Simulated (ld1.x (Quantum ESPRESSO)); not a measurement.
**Pseudopotential generation for Tb: ultrasoft, PBE**

Do these settings give a usable potential? It is generated, then checked for transferability, scattering, ghosts and hardness.

Method: ld1.x (Quantum ESPRESSO) 7.5, PBE, scalar-relativistic.

## Step 1: The design

The settings as typed:

- element: terbium (Tb, Z = 65)
- type: ultrasoft
- frozen core: [Kr] 4d10
- valence charge: 19
- reference configuration: 4f8 5s2 5p6 5d1 6s2 6p0
- partial waves: 5s (bound): rcut 1.75, rcutus 2.25 bohr; 6s (bound): rcut 1.75, rcutus 2.25 bohr; 5p (bound): rcut 2.30, rcutus 2.55 bohr; 6p (bound, empty): rcut 2.30, rcutus 2.55 bohr; 5d (bound): rcut 2.30, rcutus 2.55 bohr; 5d channel at 0.3 Ry: rcut 2.30, rcutus 2.55 bohr; 4f (bound): rcut 0.85, rcutus 0.90 bohr; 4f channel at 0.25 Ry: rcut 0.85, rcutus 0.90 bohr
- local potential: all-electron potential smoothed inside 1.30 bohr (lloc = -1)
- core correction: not asked for
- augmentation charge: PSQ, inside the norm-conserving radii

The nodes and maxima of the atom's own shells, from an earlier all-electron run, set the scale for the radii.

All-electron outer shells of the reference configuration (PBE, scalar-relativistic, ld1.x):

| shell | level (eV) | outermost node (bohr) | outermost maximum (bohr) |
| --- | --- | --- | --- |
| 4p | -287.57 | 0.28 | 0.53 |
| 4d | -153.88 | 0.26 | 0.55 |
| 5s | -51.27 | 0.64 | 1.18 |
| 5p | -27.89 | 0.69 | 1.33 |
| 4f | -8.97 | – | 0.55 |
| 6s | -4.19 | 1.57 | 3.32 |
| 5d | -2.42 | 0.77 | 1.94 |
| 6p | -1.33 | 1.89 | 4.54 |

## Step 2: Generating the potential

File Tb.in:

```
 &input
   title='Tb', zed=65., rel=1, dft='PBE', iswitch=3,
   config='[Xe] 4f8 5d1 6s2 6p0',
   nld=4, rlderiv=2.75, eminld=-6.0, emaxld=5.0, deld=0.02
 /
 &inputp
   pseudotype=3, tm=.true., lloc=-1, rcloc=1.30,
   nlcc=.false.,
   which_augfun='PSQ', rmatch_augfun_nc=.true.,
   file_pseudopw='Tb.UPF', file_wfcaegen='ae.wfc', file_wfcncgen='nc.wfc', file_beta='beta', file_chi='chi', file_wfcusgen='us.wfc'
 /
8
5S  1  0   2.00   0.00  1.75  2.25  0.0
6S  2  0   2.00   0.00  1.75  2.25  0.0
5P  2  1   6.00   0.00  2.30  2.55  0.0
6P  3  1   0.00   0.00  2.30  2.55  0.0
5D  3  2   1.00   0.00  2.30  2.55  0.0
5D  3  2   0.00   0.30  2.30  2.55  0.0
4F  4  3   8.00   0.00  0.85  0.90  0.0
4F  4  3   0.00   0.25  0.85  0.90  0.0
 &test
   configts(1)='4f8 5s2 5p6 5d1 6s2 6p0'
 /
```

On the command line:

```
$ ld1.x < Tb.in > Tb.out
```

The output, Tb.out (without the banner and most projector matrices):

```text
     Program LD1 v.7.5
     --------------------------- All-electron run ----------------------------

     Tb
     scalar relativistic calculation

     atomic number is 65.00
     dft =PBE   lsd =0 sic =0 latt =0  beta=0.20 tr2=1.0E-14
     Exchange-correlation= PBE
                           (   1   4   3   4   0   0   0)
     mesh =1263 r(mesh) =  99.54529 a.u. xmin = -7.00 dx = 0.01250
     1 Ry =  13.60569312 eV, c = 137.03599908

     n l     nl                  e(Ry)          e(Ha)          e(eV)
     1 0     1S 1( 2.00)     -3812.2776     -1906.1388    -51868.6793
     2 0     2S 1( 2.00)      -632.3798      -316.1899     -8603.9655
     2 1     2P 1( 6.00)      -561.9317      -280.9659     -7645.4709
     3 0     3S 1( 2.00)      -140.7124       -70.3562     -1914.4895
     3 1     3P 1( 6.00)      -118.9913       -59.4957     -1618.9595
     4 0     4S 1( 2.00)       -28.2963       -14.1482      -384.9911
     4 1     4P 1( 6.00)       -21.1363       -10.5682      -287.5742
     3 2     3D 1(10.00)       -90.7048       -45.3524     -1234.1010
     5 0     5S 1( 2.00)        -3.7685        -1.8843       -51.2737
     5 1     5P 1( 6.00)        -2.0498        -1.0249       -27.8887
     4 2     4D 1(10.00)       -11.3101        -5.6550      -153.8814
     4 3     4F 1( 8.00)        -0.6593        -0.3296        -8.9697
     5 2     5D 1( 1.00)        -0.1781        -0.0891        -2.4233
     6 0     6S 1( 2.00)        -0.3083        -0.1541        -4.1941
     6 1     6P 1( 0.00)        -0.0979        -0.0489        -1.3320

     final scf error:  6.3E-15 reached in  30 iterations

     Etot =  -23417.588581 Ry,  -11708.794291 Ha, -318612.523920 eV

     Ekin =   25206.967748 Ry,   12603.483874 Ha,  342958.267744 eV
     Encl =  -57202.371831 Ry,  -28601.185916 Ha, -778277.917042 eV
     Eh   =    9088.829806 Ry,    4544.414903 Ha,  123659.829193 eV
     Exc  =    -511.014305 Ry,    -255.507153 Ha,   -6952.703815 eV

     normalization and overlap integrals

     s(1S/1S) =  1.000000  <r> =   0.0215  <r2> =    0.0006  r(max) =   0.0136
     s(2S/2S) =  1.000000  <r> =   0.0915  <r2> =    0.0099  r(max) =   0.0772
     s(2P/2P) =  1.000000  <r> =   0.0809  <r2> =    0.0080  r(max) =   0.0632
     s(3S/3S) =  1.000000  <r> =   0.2394  <r2> =    0.0655  r(max) =   0.2205
     s(3P/3P) =  1.000000  <r> =   0.2381  <r2> =    0.0657  r(max) =   0.2150
     s(4S/4S) =  1.000000  <r> =   0.5408  <r2> =    0.3301  r(max) =   0.5031
     s(4P/4P) =  1.000000  <r> =   0.5726  <r2> =    0.3729  r(max) =   0.5289
     s(3D/3D) =  1.000000  <r> =   0.2165  <r2> =    0.0551  r(max) =   0.1761
     s(5S/5S) =  1.000000  <r> =   1.3068  <r2> =    1.9213  r(max) =   1.1772
     s(5P/5P) =  1.000000  <r> =   1.5341  <r2> =    2.6766  r(max) =   1.3339
     s(4D/4D) =  1.000000  <r> =   0.6214  <r2> =    0.4479  r(max) =   0.5491
     s(4F/4F) =  1.000000  <r> =   0.8408  <r2> =    0.9337  r(max) =   0.5491
     s(5D/5D) =  1.000000  <r> =   2.8486  <r2> =   10.1273  r(max) =   1.9408
     s(6S/6S) =  1.000000  <r> =   3.9380  <r2> =   17.6463  r(max) =   3.3222
     s(6P/6P) =  1.000000  <r> =   5.6020  <r2> =   36.3090  r(max) =   4.5408

     ------------------------ End of All-electron run ------------------------

     --------------------- Generating US pseudopotential ---------------------

      Generating local potential from pseudized AE potential:
      Matching radius rcloc =   1.3000

      Local pseudo, rcloc= 1.285 Estimated cut-off energy=    15.02 Ry
      Wfc-us  5S rcutus= 2.227  Estimated cut-off energy=    11.31 Ry
      Wfc-us  6S rcutus= 2.227  Estimated cut-off energy=    22.92 Ry
      Wfc-us  5P rcutus= 2.523  Estimated cut-off energy=    13.51 Ry
      Wfc-us  6P rcutus= 2.523  Estimated cut-off energy=    25.11 Ry
      Wfc-us  5D rcutus= 2.523  Estimated cut-off energy=    17.79 Ry
      Wfc-us  5D rcutus= 2.523  Estimated cut-off energy=    19.51 Ry
      Wfc-us  4F rcutus= 0.905  Estimated cut-off energy=   190.81 Ry
      Wfc-us  4F rcutus= 0.905  Estimated cut-off energy=   195.39 Ry

     Q pseudized with Bessel functions
     Expected ecutrho=     816.4797 due to l1=  3   l2=  3

     ------------------- End of pseudopotential generation -------------------

     [... the all-electron block is printed once more ...]


     Computing logarithmic derivative in   2.73705
     Computing logarithmic derivative in   2.73705
     Computing the partial wave expansion
     R is outside the sphere for l=    0 j= 0.00
     R is outside the sphere for l=    0 j= 0.00
     R is outside the sphere for l=    1 j= 0.00
     R is outside the sphere for l=    1 j= 0.00
     R is outside the sphere for l=    2 j= 0.00
     R is outside the sphere for l=    2 j= 0.00
     R is outside the sphere for l=    3 j= 0.00
     R is outside the sphere for l=    3 j= 0.00

     ---------------------- Testing the pseudopotential ----------------------

     Tb
     scalar relativistic calculation

     atomic number is 65.00   valence charge is 19.00
     dft =PBE   lsd =0 sic =0 latt =0  beta=0.20 tr2=1.0E-14
     mesh =1263 r(mesh) =  99.54529 xmin = -7.00 dx = 0.01250

     n l     nl             e AE (Ry)        e PS (Ry)    De AE-PS (Ry)
     4 3     4F   1( 8.00)       -0.65926       -0.65921       -0.00006
     1 0     5S   1( 2.00)       -3.76855       -3.76857        0.00002
     2 1     5P   1( 6.00)       -2.04978       -2.04977       -0.00001
     3 2     5D   1( 1.00)       -0.17811       -0.17810       -0.00001
     2 0     6S   1( 2.00)       -0.30826       -0.30825       -0.00000
     3 1     6P   1( 0.00)       -0.09790       -0.09790        0.00000

     eps = 4.6E-15  iter =  8

     Etot =  -23417.588581 Ry,  -11708.794291 Ha, -318612.523920 eV
     Etotps =  -254.005283 Ry,    -127.002641 Ha,   -3455.917928 eV

     Ekin =     165.964050 Ry,      82.982025 Ha,    2258.055931 eV
     Encl =    -644.066395 Ry,    -322.033198 Ha,   -8762.969728 eV
     Ehrt =     235.914078 Ry,     117.957039 Ha,    3209.774547 eV
     Ecxc =     -25.687044 Ry,     -12.843522 Ha,    -349.490035 eV
     Epseu=      13.870029 Ry,       6.935014 Ha,     188.711357 eV

     ---------------------- End of pseudopotential test ----------------------
```

Wall time 1.6 s (1 thread of Neoverse-V1, shared host). This counts the later configuration tests of the new file too.

All-electron and pseudo partial waves u(r) = r·R(r), from the program's wave files:

| r (bohr) | 6s AE | 6s PS |
| --- | --- | --- |
| 0.128 | 0.0593 | 0.1749 |
| 0.255 | 0.0246 | 0.3331 |
| 0.382 | -0.1494 | 0.4624 |
| 0.510 | -0.1227 | 0.5534 |
| 0.638 | 0.0164 | 0.5994 |
| 0.765 | 0.1519 | 0.6000 |
| 0.893 | 0.2368 | 0.5594 |
| 1.020 | 0.2633 | 0.4856 |
| 1.148 | 0.2423 | 0.3877 |
| 1.275 | 0.1880 | 0.2773 |
| 1.402 | 0.1138 | 0.1635 |
| 1.530 | 0.0292 | 0.0526 |
| 1.658 | -0.0576 | -0.0493 |
| 1.785 | -0.1408 | -0.1394 |
| 1.912 | -0.2180 | -0.2185 |
| 2.040 | -0.2879 | -0.2883 |
| 2.168 | -0.3492 | -0.3493 |
| 2.295 | -0.4014 | -0.4014 |
| 2.422 | -0.4453 | -0.4453 |
| 2.550 | -0.4816 | -0.4816 |
| 2.678 | -0.5107 | -0.5107 |
| 2.805 | -0.5331 | -0.5331 |
| 2.932 | -0.5497 | -0.5497 |
| 3.060 | -0.5611 | -0.5611 |
| 3.188 | -0.5679 | -0.5679 |
| 3.315 | -0.5706 | -0.5706 |

## Step 3: Testing the new file in other configurations

File Tb.test.in:

```
 &input
   title='Tb', zed=65., rel=1, dft='PBE', iswitch=2,
   config='[Xe] 4f8 5d1 6s2 6p0'
 /
 &test
   file_pseudo='Tb.UPF', nconf=8,
   configts(1)='4f8 5s2 5p6 5d1 6s2 6p0',
   configts(2)='4f9 5s2 5p6 5d0 6s2 6p0',
   configts(3)='4f9 5s2 5p6 5d0 6s1 6p0',
   configts(4)='4f9 5s2 5p6 5d0 6s0 6p0',
   configts(5)='4f9 5s2 5p6 5d0 6s1 6p1',
   configts(6)='4f9 5s2 5p6 5d1 6s0 6p0',
   configts(7)='4f7 5s2 5p6 5d0 6s0 6p0',
   configts(8)='4f9 5s2 5p6 5d1 6s1 6p0'
 /
```

On the command line:

```
$ ld1.x < Tb.test.in > Tb.test.out
```

Tb.test.out, the pseudopotential blocks:

```text
     ---------------------- Testing the pseudopotential ----------------------

     Tb
     scalar relativistic calculation

     atomic number is 65.00   valence charge is 19.00
     dft =PBE   lsd =0 sic =0 latt =0  beta=0.20 tr2=1.0E-14
     mesh =1263 r(mesh) =  99.54529 xmin = -7.00 dx = 0.01250

     n l     nl             e AE (Ry)        e PS (Ry)    De AE-PS (Ry)
     4 3     4F   1( 8.00)       -0.65926       -0.65921       -0.00006
     1 0     5S   1( 2.00)       -3.76855       -3.76857        0.00002
     2 1     5P   1( 6.00)       -2.04978       -2.04977       -0.00001
     3 2     5D   1( 1.00)       -0.17811       -0.17810       -0.00001
     2 0     6S   1( 2.00)       -0.30826       -0.30825       -0.00000
     3 1     6P   1( 0.00)       -0.09790       -0.09790        0.00000

     eps = 4.6E-15  iter =  8

     Etot =  -23417.588581 Ry,  -11708.794291 Ha, -318612.523920 eV
     Etotps =  -254.005283 Ry,    -127.002641 Ha,   -3455.917928 eV

     Ekin =     165.964050 Ry,      82.982025 Ha,    2258.055931 eV
     Encl =    -644.066395 Ry,    -322.033198 Ha,   -8762.969728 eV
     Ehrt =     235.914078 Ry,     117.957039 Ha,    3209.774547 eV
     Ecxc =     -25.687044 Ry,     -12.843522 Ha,    -349.490035 eV
     Epseu=      13.870029 Ry,       6.935014 Ha,     188.711357 eV

     ---------------------- End of pseudopotential test ----------------------
```

7 tests gave no usable energy difference (4f9 5s2 5p6 5d0 6s2 6p0; 4f9 5s2 5p6 5d0 6s1 6p0; 4f9 5s2 5p6 5d0 6s0 6p0; 4f9 5s2 5p6 5d0 6s1 6p1; others); the test run stopped with "negative rho".

## Step 4: Logarithmic derivatives

Taken from the files of the generation run. The phase is arctan(r·u′/u) with u = r·R, unwrapped, with energies in Ry. A pole is an energy at which the radial function vanishes at the test radius. The pseudo phase is shifted by a multiple of π to meet the all-electron one at the reference energy. Levels narrower than the energy grid can be missing from the poles. Left out: p, where the overlap operator is not positive , so their phases aren't trusted. The last column is the largest difference on the grid between −1 and +1 Ry.

| channel | radius (bohr) | reference (Ry) | poles AE | poles PS | window around the reference with phases within 0.05 rad (Ry) | largest difference near zero (rad) |
| --- | --- | --- | --- | --- | --- | --- |
| s | 2.74 | -0.31 | -3.69, 3.16 | -5.50, -3.69, 3.41 | above -5.5 | 0.011 |
| d | 2.74 | -0.18 | 0.77 | 0.77 | below 2.8 | 0.000 |
| f | 2.74 | -0.66 | -0.63, 3.88 | -0.63, 3.88 | the whole range | 0.000 |

Phases (rad) along the scan:

| E (Ry) | s AE | s PS | d AE | d PS |
| --- | --- | --- | --- | --- |
| -6.00 | 1.401 | 4.538 | 1.418 | 1.418 |
| -5.48 | 1.388 | 1.464 | 1.411 | 1.410 |
| -4.96 | 1.370 | 1.375 | 1.402 | 1.402 |
| -4.44 | 1.336 | 1.339 | 1.391 | 1.391 |
| -3.92 | 1.029 | 1.035 | 1.379 | 1.378 |
| -3.40 | -1.720 | -1.718 | 1.362 | 1.362 |
| -2.88 | -1.780 | -1.778 | 1.341 | 1.341 |
| -2.36 | -1.821 | -1.820 | 1.311 | 1.311 |
| -1.84 | -1.871 | -1.870 | 1.265 | 1.265 |
| -1.32 | -1.946 | -1.945 | 1.180 | 1.180 |
| -0.80 | -2.081 | -2.080 | 0.958 | 0.958 |
| -0.28 | -2.398 | -2.398 | -0.209 | -0.209 |
| 0.24 | -3.274 | -3.268 | -1.340 | -1.340 |
| 0.76 | -4.124 | -4.113 | -1.568 | -1.568 |
| 1.28 | -4.429 | -4.418 | -1.676 | -1.676 |
| 1.80 | -4.561 | -4.551 | -1.765 | -1.767 |
| 2.32 | -4.636 | -4.624 | -1.878 | -1.888 |
| 2.84 | -4.687 | -4.673 | -2.090 | -2.141 |
| 3.36 | -4.727 | -4.709 | -2.709 | -3.052 |
| 3.88 | -4.761 | -4.739 | -3.875 | -4.171 |
| 4.40 | -4.795 | -4.766 | -4.331 | -4.480 |
| 4.92 | -4.832 | -4.791 | -4.495 | -4.607 |

## Step 5: Plane-wave convergence, by spherical Bessel functions

A separate test, outside the generator: the pseudo-atom's Hamiltonian at the reference potential is diagonalised in spherical Bessel functions j_l(qr) that vanish at 20 bohr, with q² up to the cutoff.

No cutoffs are read. The overlap operator is not positive in p (lowest eigenvalue -0.365), so the test is not defined there. Ghost test: ghost state, bound below the all-electron valence or empty levels of the same l: s at -74.9 eV (p not tested).

## Step 6: Results

| quantity | value |
| --- | --- |
| cutoffs | not determined |
| bound ghosts | s at -74.92 eV |
| configuration tests | no usable energy difference |
| largest phase difference near zero energy, channels read | 0.011 rad |
| lowest eigenvalue of the overlap (Bessel basis) | -0.365 (p) |
| density cutoff estimated by the generator | 816 Ry |

It has a bound ghost (s), a state that the atom doesn't have, and that rules the file out. The overlap operator is not positive definite in p, so a plane-wave run would break down once the basis is large enough. The test run broke off, so later configurations gave nothing; no test gave an energy difference. No cutoffs are read. Near zero energy the phases of the channels with partial waves that could be evaluated agree within 0.011 rad. The pseudo curves have a pole with no partner nearby in the atom's: s at -5.50 Ry. These are tests on the free atom; a crystal test is still owed.
